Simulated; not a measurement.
# CaHI: the cost of one run

Computed with an electronic-structure code (DFT PBE+D3(BJ), scalar-relativistic, plane waves, PAW, unless a step's input says otherwise).

### Step 1. Starting point

Symmetry: P4/nmm, No. 129, tetragonal system. Conventional cell: a = 4.071 Å, b = 4.071 Å, c = 8.941 Å, α = 90.00°, β = 90.00°, γ = 90.00°. Ca (site symmetry 4mm) is surrounded by 4 H at 2.49 Å and 4 I at 3.23 Å. Around H (site symmetry -4m2) lie 4 Ca at 2.49 Å. I (site symmetry 4mm) is surrounded by 4 Ca at 3.23 Å.

As a file:

```
Ca H I
1.0
     4.07100    0.00000    0.00000
     0.00000    4.07100    0.00000
     0.00000    0.00000    8.94100
Ca H I
2 2 2
Direct
  0.00000 0.50000 0.16000
  0.50000 0.00000 0.84000
  0.00000 0.00000 0.00000
  0.50000 0.50000 0.00000
  0.00000 0.50000 0.67500
  0.50000 0.00000 0.32500
```

Source of the structure: the Crystallography Open Database.

### Step 2. A first look at the start

Contents of input.yaml:

```yaml
crystal:
  lattice:
    - [4.071, 0.0, 0.0]
    - [0.0, 4.071, 0.0]
    - [0.0, 0.0, 8.941]
  atoms:
    - { symbol: Ca, position: [0.0, 0.5, 0.16] }
    - { symbol: Ca, position: [0.5, 0.0, 0.84] }
    - { symbol: H, position: [0.0, 0.0, 0.0] }
    - { symbol: H, position: [0.5, 0.5, 0.0] }
    - { symbol: I, position: [0.0, 0.5, 0.675] }
    - { symbol: I, position: [0.5, 0.0, 0.325] }
basis:
  ecutwfc: 420
kpoints:
  mp_grid: { grid: [4, 4, 2] }
hamiltonian:
  xc: pbe
  dispersion: d3bj
scf:
  occupations: { method: gaussian, width: 0.1 }
output:
  forces: true
  stress: true
  eigenvalues: true
```

Started as:

```sh
dft run input.yaml --threads 4 --pin off --max-ram 5120MiB --backend cpu --events-out ev --progress --plain --runs-dir out
```

What time and memory should one allow on 4 threads of Arm Neoverse N1, shared host?

About 2.4 s, with a peak of 0.5 GiB.
